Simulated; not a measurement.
# TiCuS2 (NaFeO2 type): one cell, many starting occupations, part 4 of 4

Aim: start the open shells of TiCuS2 (NaFeO2 type) from different occupation matrices at one fixed cell, and see in which states the SCF ends. Cell and atoms stay fixed. The cell was built by placing the elements on the sites of a structure type; the runs don't test whether it is the stable form.

DFT PBE+U (U_eff = 8 eV on Ti d), plane waves, PAW. The steps go on from the part before.

**5. Random orbitals: drawn by pairs, first filling**

The input, input.yaml:

```yaml
crystal:
  lattice:
    - [1.81031522, 1.04518598, 6.57213507]
    - [-1.81031522, 1.04518598, 6.57213507]
    - [0.0, -2.09037196, 6.57213507]
  atoms:
    - { symbol: Cu, position: [0.5, 0.5, 0.5] }
    - { symbol: Ti, position: [0.0, 0.0, 0.0], spin: 1.0 }
    - { symbol: S, position: [0.2667, 0.2667, 0.2667] }
    - { symbol: S, position: [0.7333, 0.7333, 0.7333] }
basis:
  ecutwfc: 420
  ecutrho_ratio: 4
kpoints:
  mp_grid: { grid: [6, 6, 6] }
hamiltonian:
  xc: pbe
  hubbard:
    sites:
      - { site: 1, l: d, u_eff: 8.0, starting_ns: [{ spin: up, occupation_matrix: s1up }, { spin: down, occupation_matrix: s1down }] }
    occupation_matrices:
      s1up:
        matrix:
          - [0.02, 0.0, 0.0, 0.0, 0.0]
          - [0.0, 0.495, 0.0, 0.0, 0.475]
          - [0.0, 0.0, 0.02, 0.0, 0.0]
          - [0.0, 0.0, 0.0, 0.02, 0.0]
          - [0.0, 0.475, 0.0, 0.0, 0.495]
      s1down:
        matrix:
          - [0.02, 0.0, 0.0, 0.0, 0.0]
          - [0.0, 0.02, 0.0, 0.0, 0.0]
          - [0.0, 0.0, 0.02, 0.0, 0.0]
          - [0.0, 0.0, 0.0, 0.02, 0.0]
          - [0.0, 0.0, 0.0, 0.0, 0.02]
    ns_hold: until_converged
scf:
  occupations: { method: gaussian, width: 0.05 }
  lower_state_search: "off"
  max_iter: 150
output:
  forces: true
  stress: true
  eigenvalues: true
  populations: true
  hubbard: { sites: [{ site: 1, l: d }] }
magnetization:
  spin_polarized: true
```

The typed matrices are held until the SCF converges, then released.

Started as:

```sh
$ dft run input.yaml --threads 2 --pin off --max-ram 3072MiB --backend cpu --events-out ev --progress --plain --runs-dir out
```

The log of the run:

```text
Warning: crystal.symmetry: narrowed to the stabiliser of the occupation matrices — unitary ops 12 → 4; lowered by the specified shell (site 1, l: d); largest admitted image defect 4.4e-16, smallest excluded 3.6e-1 — at a splitting's scale: the group the occupation matrices' own texture admits
Warning: RAYON_NUM_THREADS=2 ignored (pool sized by the plan → 2); use --threads N
basis.fft_grid_basis auto: the FFT boxes are laid along the combinations [[1, 0, -1], [0, 1, -1], [0, 0, 1]] of the cell's own vectors, 3.621, 3.621 and 6.897 Å long. The dense box has 25×25×48 points. Along the cell's own vectors, as sized, it would have 48×48×48, 3.69 times as many. Of the 12 symmetry operations that the crystal satisfies within crystal.symmetry.tolerance (time reversal apart; of a slab, those that keep its plane) the dense box along the cell's own vectors carries 12, and the one as laid loses 8 of those. basis.fft_grid_basis: typed keeps the cell's own vectors: state it where this run's energies or levels are differenced outside the engine with another run's, or held beside a run that keeps those vectors.
Cu: projections on atomic orbitals take those of the free atom [Ne] 3s2 3p6 3d10 4s1, of charge +0.00 (hamiltonian.pseudopotentials.projection_atoms); the dataset's partial waves leave at most 2.0e-6 of an orbital's norm unspanned inside its sphere
Ti: projections on atomic orbitals take those of the free atom [Ne] 3s2 3p6 3d2 4s2, of charge +0.00 (hamiltonian.pseudopotentials.projection_atoms); the dataset's partial waves leave at most 4.1e-7 of an orbital's norm unspanned inside its sphere
S: projections on atomic orbitals take those of the free atom [Ne] 3s2 3p4, of charge +0.00 (hamiltonian.pseudopotentials.projection_atoms); the dataset's partial waves leave at most 1.6e-7 of an orbital's norm unspanned inside its sphere
Engine: dft, aarch64-unknown-linux-gnu
Pseudopotentials: kind: paw
Pseudopotential: Cu, paw, valence charge 19, recommended cutoff 420 eV (normal), Cu.paw
Pseudopotential: Ti, paw, valence charge 12, recommended cutoff 420 eV (normal), Ti.paw
Pseudopotential: S, paw, valence charge 6, recommended cutoff 420 eV (normal), S.paw
Functional definition: PBE
  parameter kappa = 0.804
  parameter beta = 0.06672455060314922
  exchange = pbe_x(kappa = kappa, mu = beta*pi^2/3)
  correlation = pbe_c(beta = beta)
Crystal: 4 atoms, lattice volume = 74.611 Å³
Basis set: ecut = 420 eV, 1449 PW (Γ), FFT grids on a1−a3, a2−a3, a3, exchange–correlation on 50×50×96 points (8 copies of the dense FFT grid, shifted against one another)
Bands: 27, of which v1, the nominal top of the filled ones, is band 22 counted from 1 (21 counted from 0)
Symmetry: 4 space group operations
k-points: 68 of 216
Non-local potential: Cu, projectors of the file, l = 0: 3, l = 1: 2, l = 2: 3, l = 3: 1
Non-local potential: Ti, projectors of the file, l = 0: 3, l = 1: 2, l = 2: 3, l = 3: 1
Non-local potential: S, projectors of the file, l = 0: 2, l = 1: 2, l = 2: 2
PAW form: soft (Blöchl's): semilocal exchange-correlation on the pseudo side does not see the compensation charge
PAW one-centre angular grid: Cu, 590 points (default); XC on 64 Gauss nodes
PAW one-centre angular grid: Ti, 590 points (default); XC on 64 Gauss nodes
PAW one-centre angular grid: S, 110 points (default); XC on 64 Gauss nodes
Initial density: superposition of atomic densities (chi_scale 0.1, normalization cell, long waves kept (reshape's long-wave potential 0.09 eV rms))
Starting moments: Σ|m| = 1 μB on 1 of 4 sites
Initial wavefunctions: pseudopotential atomic-orbital guess
Functional: x = pbe(κ = 0.804, μ = 0.2195149727645171), c = pbe(β = 0.06672455060314922)
SCF iter   1: F=—  HF=-10926.465902 eV  |F-HF|=—  |Δ(HF+E_count)|=         —  Δρ=4.85e-2 (↑4.85e-2 ↓3.36e-2)  dr2=7.96e0  dr2_m=2.21e-1  M=1.000 μB ∫|m|=1.131 μB  β_m=1.00  ethr=3.10e-3  ⟨swp⟩=5.4  Hψ=14852  notcnv=0
preconditioner: auto → Resta (q_TF=auto, 2.489 Å⁻¹)  ε∞=12.3  [insulator: Δε(μ)=0.208 eV  Ē_g=6.638 eV  σ=0.050 eV  W_gap=1.00  n_scr=22 (ndim 8)  ℏωp=22.3 eV  f_vac=0.000  D(μ)=0.00/eV (n_scr^D=0)  ε∞_Penn≈12.3]
spin=Collinear: Resta preconditioning applied to the charge; magnetization (m = ρ↑ − ρ↓) channel mixes plain (no charge-response kernel on spin).
SCF iter   2: F=—  HF=-10925.936780 eV  |F-HF|=—  |Δ(HF+E_count)|=   5.29e-1  Δρ=2.66e-2 (↑2.66e-2 ↓2.17e-2)  dr2=2.17e0  dr2_m=1.11e-2  M=1.000 μB ∫|m|=1.094 μB  β_m=1.00  ethr=3.10e-3  ⟨swp⟩=2.2  Hψ=7131  notcnv=0  defer=166
SCF iter   3: F=—  HF=-10925.594471 eV  |F-HF|=—  |Δ(HF+E_count)|=   3.42e-1  Δρ=1.44e-2 (↑1.44e-2 ↓1.33e-2)  dr2=1.27e0  dr2_m=1.32e-3  M=1.000 μB ∫|m|=1.103 μB  β_m=1.00  ethr=3.10e-3  ⟨swp⟩=2.0  Hψ=6042  notcnv=0  defer=171
SCF iter   4: F=—  HF=-10925.376953 eV  |F-HF|=—  |Δ(HF+E_count)|=   2.18e-1  Δρ=4.13e-3 (↑4.13e-3 ↓4.04e-3)  dr2=5.59e-2  dr2_m=9.37e-5  M=1.000 μB ∫|m|=1.101 μB  β_m=1.00  ethr=2.95e-3  ⟨swp⟩=2.5  Hψ=5718  notcnv=0  defer=170
SCF iter   5: F=—  HF=-10925.393845 eV  |F-HF|=—  |Δ(HF+E_count)|=   1.69e-2  Δρ=5.38e-3 (↑5.38e-3 ↓5.20e-3)  dr2=5.08e-2  dr2_m=3.87e-5  M=1.000 μB ∫|m|=1.097 μB  β_m=0.30  ethr=1.30e-4  ⟨swp⟩=2.3  Hψ=8148  notcnv=0  defer=161
SCF iter   6: F=—  HF=-10925.394677 eV  |F-HF|=—  |Δ(HF+E_count)|=   8.32e-4  Δρ=2.23e-3 (↑2.23e-3 ↓2.03e-3)  dr2=1.17e-2  dr2_m=2.73e-5  M=1.000 μB ∫|m|=1.095 μB  β_m=0.30  ethr=1.18e-4  ⟨swp⟩=2.0  Hψ=4800  notcnv=0  defer=161
Mixer restart at iter 6: flushing history
spin-set hold released at iteration 6 (site moments contracting): the magnetisation degrees of freedom join the quasi-Newton model from the next iteration; the mixer history was flushed
SCF iter   7: F=—  HF=-10925.396427 eV  |F-HF|=—  |Δ(HF+E_count)|=   1.75e-3  Δρ=6.84e-4 (↑6.84e-4 ↓6.48e-4)  dr2=1.21e-3  dr2_m=1.13e-5  M=1.000 μB ∫|m|=1.095 μB  β_m=0.39  ethr=2.72e-5  ⟨swp⟩=2.0  Hψ=4682  notcnv=0  defer=161
SCF iter   8: F=—  HF=-10925.398990 eV  |F-HF|=—  |Δ(HF+E_count)|=   2.56e-3  Δρ=5.84e-4 (↑5.84e-4 ↓5.40e-4)  dr2=8.99e-4  dr2_m=6.35e-6  M=1.000 μB ∫|m|=1.094 μB  β_m=0.48  ethr=2.81e-6  ⟨swp⟩=2.0  Hψ=5413  notcnv=0  defer=161
SCF iter   9: F=—  HF=-10925.400091 eV  |F-HF|=—  |Δ(HF+E_count)|=   1.10e-3  Δρ=2.61e-4 (↑2.38e-4 ↓2.61e-4)  dr2=1.77e-4  dr2_m=1.86e-6  M=1.000 μB ∫|m|=1.092 μB  β_m=0.63  ethr=2.09e-6  ⟨swp⟩=2.3  Hψ=5688  notcnv=0  defer=161
[... 12 lines left out ...]
SCF iter  21: F=—  HF=-10926.184154 eV  |F-HF|=—  |Δ(HF+E_count)|=   3.62e-2  Δρ=5.64e-3 (↑5.64e-3 ↓3.66e-3)  dr2=1.39e-1  dr2_m=9.43e-4  M=1.000 μB ∫|m|=1.154 μB  β_m=0.14  ethr=3.38e-11  ⟨swp⟩=6.4  Hψ=15933  notcnv=0  defer=164
SCF iter  22: F=—  HF=-10926.173911 eV  |F-HF|=—  |Δ(HF+E_count)|=   1.02e-2  Δρ=1.89e-3 (↑1.89e-3 ↓1.31e-3)  dr2=5.45e-3  dr2_m=3.56e-4  M=1.000 μB ∫|m|=1.175 μB  β_m=0.40  ethr=3.38e-11  ⟨swp⟩=6.9  Hψ=17505  notcnv=0  defer=166
SCF iter  23: F=—  HF=-10926.176658 eV  |F-HF|=—  |Δ(HF+E_count)|=   2.75e-3  Δρ=1.32e-3 (↑1.32e-3 ↓7.92e-4)  dr2=2.36e-3  dr2_m=2.28e-4  M=1.000 μB ∫|m|=1.190 μB  β_m=0.58  ethr=3.38e-11  ⟨swp⟩=5.1  Hψ=14704  notcnv=0  defer=161
SCF iter  24: F=—  HF=-10926.182249 eV  |F-HF|=—  |Δ(HF+E_count)|=   5.59e-3  Δρ=4.80e-4 (↑4.80e-4 ↓2.66e-4)  dr2=2.23e-4  dr2_m=2.76e-5  M=1.000 μB ∫|m|=1.231 μB  β_m=0.77  ethr=3.38e-11  ⟨swp⟩=6.3  Hψ=15051  notcnv=0  defer=161
SCF iter  25: F=—  HF=-10926.182708 eV  |F-HF|=—  |Δ(HF+E_count)|=   4.59e-4  Δρ=4.04e-4 (↑4.04e-4 ↓3.00e-4)  dr2=2.40e-4  dr2_m=8.48e-6  M=1.000 μB ∫|m|=1.236 μB  β_m=0.85  ethr=3.38e-11  ⟨swp⟩=5.0  Hψ=12849  notcnv=0  defer=161
SCF iter  26: F=—  HF=-10926.182870 eV  |F-HF|=—  |Δ(HF+E_count)|=   1.62e-4  Δρ=7.65e-5 (↑7.65e-5 ↓4.53e-5)  dr2=1.61e-5  dr2_m=7.17e-7  M=1.000 μB ∫|m|=1.241 μB  β_m=0.92  ethr=3.38e-11  ⟨swp⟩=5.0  Hψ=12020  notcnv=0  defer=161
SCF iter  27: F=—  HF=-10926.182880 eV  |F-HF|=—  |Δ(HF+E_count)|=   1.03e-5  Δρ=4.25e-5 (↑4.25e-5 ↓1.29e-5)  dr2=3.07e-6  dr2_m=2.81e-7  M=1.000 μB ∫|m|=1.241 μB  β_m=0.96  ethr=3.38e-11  ⟨swp⟩=3.9  Hψ=9187  notcnv=0  defer=161
SCF iter  28: F=—  HF=-10926.182882 eV  |F-HF|=—  |Δ(HF+E_count)|=   1.67e-6  Δρ=1.29e-5 (↑1.17e-5 ↓1.29e-5)  dr2=1.54e-7  dr2_m=5.26e-8  M=1.000 μB ∫|m|=1.240 μB  β_m=0.98  ethr=3.38e-11  ⟨swp⟩=3.8  Hψ=9012  notcnv=0  defer=161
SCF iter  29: F=—  HF=-10926.182882 eV  |F-HF|=—  |Δ(HF+E_count)|=   3.56e-7  Δρ=1.05e-5 (↑1.05e-5 ↓4.39e-6)  dr2=1.07e-7  dr2_m=1.99e-8  M=1.000 μB ∫|m|=1.240 μB  β_m=0.99  ethr=3.38e-11  ⟨swp⟩=9.2  Hψ=14715  notcnv=0
SCF iter  30: F=-10926.182882 eV  HF=-10926.182882 eV  |F-HF|=8.88e-9  |Δ(HF+E_count)|=   7.94e-8  Δρ=4.30e-6 (↑4.30e-6 ↓3.34e-6)  dr2=2.28e-8  dr2_m=1.92e-9  M=1.000 μB ∫|m|=1.240 μB  ethr=3.38e-11  ⟨swp⟩=5.3  Hψ=13427  notcnv=0
SCF 1 converged in 30 iterations: F = -10926.182882 eV  dr2 = 2.28e-8
SCF converged after 30 iterations
Magnetization: 1.0000 μB (22.0000 up, 21.0000 down)
Absolute magnetization: 1.2334 μB (∫|ρ↑−ρ↓|, with the PAW one-centre terms)
Spin contamination: 0.0195 ħ² per cell (⟨S²⟩ above its minimum at these occupations)
Per-site moments (μB) at R_I (Å): [(-0.00719052506673426, 1.185506146200361), (0.9044698076535884, 1.0184361873816705), (-0.040311936544869705, 1.018436187381671), (-0.04031193654486953, 1.0184361873816705)]
Free energy (F): -10926.182882 eV
Harris-Foulkes:  -10926.182882 eV  (|F-HF|=8.88e-9)
Internal energy: -10926.182882 eV  (E = F + TS)
E sigma→0 (E₀):  -10926.182882 eV
Fermi energy:    9.449112 eV
--- Per-component energies (eV) ---
  E_band       = -676.679779
  E_kinetic    = 786.662231
  E_local      = -6740.965196  (includes V_loc(G=0)·N_el)
  E_nonlocal   = 477.158404
  E_hartree    = 2939.534450
  E_xc         = -378.591063
  E_vxc        = -408.624849  (∫ρ·V_xc dr)
  E_hubbard    = 4.073522  (on-site DFT+U / exact-exchange correction)
  E_vhub       = -1.055100  (the Hubbard potential's part of the band-sum identity)
  E_paw        = -3930.853507  (= ΣΔE_a)
  E_vpaw       = -668.910435  (= ΣTr[D̂ρ^β])
  E_aug_tail   = 0.000412  (compensation charges beyond the density's cutoff)
  E_ewald      = -4083.202133
  E_smearing   = -0.000000  (= −TS)
  E_closure    = 0.000000  (closes the sum)
  Σ components = -10926.182882   (vs F -10926.182882, Δ=0.00e0)
--- Specified on-site occupations, and those of the state reported ---
  electrons in the specified blocks: 1.1500 specified, 2.3005 found
  site 1 (l=d) ↑: largest change of an orbital's occupation 0.3523; electrons 1.0500 specified, 1.7011 found; spectral distance 0.4063
  site 1 (l=d) ↓: largest change of an orbital's occupation 0.2169; electrons 0.1000 specified, 0.5994 found; spectral distance 0.3012
--- Forces (eV/Å), atoms counted from 1 ---
  atom   1  Cu    -0.00000000     0.00000000     0.00000000
  atom   2  Ti    -0.00000000     0.00000000     0.00000000
  atom   3  S     -0.00000000     0.10120113    -2.35597269
  atom   4  S      0.00000000    -0.10120113     2.35597269
  max |Σ_I F_I| component: 1.85e-29 eV/Å
--- Stress (GPa, compression-positive) ---
        5.620592      -0.000000      -0.000000
       -0.000000       7.286942      -0.281465
       -0.000000      -0.281470       0.999216
  P = ⅓ Tr σ = 4.6356 GPa (46.356 kbar)
--- Band table (eV; the first three rows and the last of 136) ---
  k-point 0 ↑: bands = ["-101.7957", "-59.2326", "-59.2317", "-59.2261", "-50.1041", "-26.5520", "-26.1889", "-26.1620", "-4.9438", "-3.4730", "3.2983", "3.4444", "6.0116", "6.1207", "7.3335", "7.6764", "7.8524", "7.8605", "7.9153", "7.9561", "7.9840", "8.0413", "10.1938", "11.1910", "12.1092", "12.1739", "13.1862"]
  k-point 1 ↑: bands = ["-101.7958", "-59.2326", "-59.2317", "-59.2262", "-50.1034", "-26.5555", "-26.1987", "-26.1661", "-4.6737", "-3.3794", "3.6555", "3.6591", "5.3241", "5.9119", "6.4520", "7.1599", "7.5557", "7.7228", "7.9107", "7.9168", "8.2816", "8.5268", "10.5394", "11.1376", "11.8607", "12.2564", "12.8551"]
  k-point 2 ↑: bands = ["-101.7960", "-59.2326", "-59.2318", "-59.2264", "-50.1004", "-26.5645", "-26.2173", "-26.1741", "-4.0078", "-3.2371", "4.0789", "4.2408", "4.5768", "4.8369", "5.7827", "6.5959", "7.0289", "7.6959", "8.0248", "8.0546", "8.2963", "8.4751", "10.7323", "11.1269", "11.6695", "12.4326", "13.6875"]
  k-point 67 ↓: bands = ["-101.8073", "-59.2481", "-59.2425", "-59.2318", "-49.1706", "-26.1830", "-24.9959", "-24.9120", "-4.8332", "-3.7046", "4.6575", "5.0866", "6.1748", "6.2973", "7.2175", "7.2438", "7.7558", "7.8738", "7.8769", "8.6121", "8.6476", "11.8247", "12.2330", "12.4494", "12.5368", "13.4011", "13.7185"]
Occupation matrices written to <dir>
--- Löwdin populations: 4 sites ---
  site symbol       q [e]    m [muB]
     0     Cu     18.4494     0.0003
     1     Ti     10.8626     1.1200
     2      S      6.7415    -0.0661
     3      S      6.7415    -0.0661
  spilling = 0.004766 (of n_electrons = 43.000000)
--- Occupation matrices: 1 shell (run DFT+U table (all-electron-ortho-atomic); ε = 4.48e-3) ---
  Ti1 d_3D: site group D3d (-3m)
  Ti1 d_3D up     Tr n = 1.7011  λ = 0.050 0.056 0.271 0.335 0.989  [z2 0.98 (T2g 1.00) A1g(0.98) | x2-y2 0.69 (T2g 1.00) Eg(0.98) | yz 0.69 (Eg 1.00) Eg(1.00) | xz 0.64 (Eg 1.00) Eg(1.00) | xy 0.64 (T2g 1.00) Eg(1.00)]
  Ti1 d_3D dn     Tr n = 0.5994  λ = 0.042 0.046 0.051 0.224 0.237  [2× z2 0.50 (T2g 1.00) Eg(0.50) | x2-y2 0.65 (T2g 1.00) Eg(1.00) | yz 0.65 (Eg 1.00) Eg(1.00) | xz 0.62 (Eg 1.00) Eg(1.00)]
  specified occupation → Ti1 d_3D up: matrix, ‖Δ‖_F = 0.4355, Tr Δ = -0.6511, displaced = 0.3436, d_λ = 0.4063; orbital distance = 0.1990
  specified occupation → Ti1 d_3D dn: matrix, ‖Δ‖_F = 0.3012, Tr Δ = -0.4994, displaced = 0.2497, d_λ = 0.3012; orbital distance = 0.0000
  Tr n, λ and their labels are of the run-group-symmetrised matrices; stabiliser: 4 of 24 elements of G0×{1,Θ} (closed), max defect 9.3e-16 at τ = 9.5e-4
```

Run time: 62 s. Hardware: 2 threads of Arm Neoverse N1, shared host; peak memory 0.62 GiB.

End state: a gap on the mesh of 1.45 eV, pressure 4.6 GPa, moments in spheres Ti 0.90 μB, largest force component 2.36 eV/Å, 4 symmetry operations imposed.

How the shells are filled (orbitals counted by the eigenvalues of the occupation matrices):

```tsv
shell	channel	electrons	over 0.8	0.2 to 0.8	under 0.2
Ti 3d (atom 2)	up	1.70	1	2	2
Ti 3d (atom 2)	down	0.60	0	2	3
```

**6. Results**

What follows sums up all 4 parts.

Energies count from the lowest free state and have the smearing extrapolated to zero.

| start | energy (meV/atom) | gap (eV) | pressure (GPa) | largest moment (μB) | SCF cycles | time |
| --- | --- | --- | --- | --- | --- | --- |
| random orbitals: drawn by pairs, first filling | 0.0 | 1.45 | 4.6 | 0.90 | 30 | 62 s |
| natural orbitals of the symmetric run, filled by rank | 3.6 | 1.39 | 4.7 | 0.90 | 23 | 25 s |
| random orbitals: single harmonics, first filling | 3.6 | 1.39 | 4.7 | 0.90 | 25 | 27 s |
| from atoms, symmetry kept, no search | 3.6 | 1.39 | 4.7 | 0.90 | 22 | 23 s |

The 4 free runs end at 2 energies more than 1 meV/atom apart (states closer than that can still differ), spread over 4 meV/atom; the lowest came from «random orbitals: drawn by pairs, first filling». The plain start from atoms with symmetry kept ends 4 meV/atom above the lowest. Forces are 2.3 eV/Å or more in the runs compared: the fixed geometry is far from relaxed. The lowest state found need not be the ground state, and the geometry wasn't relaxed for any of them.
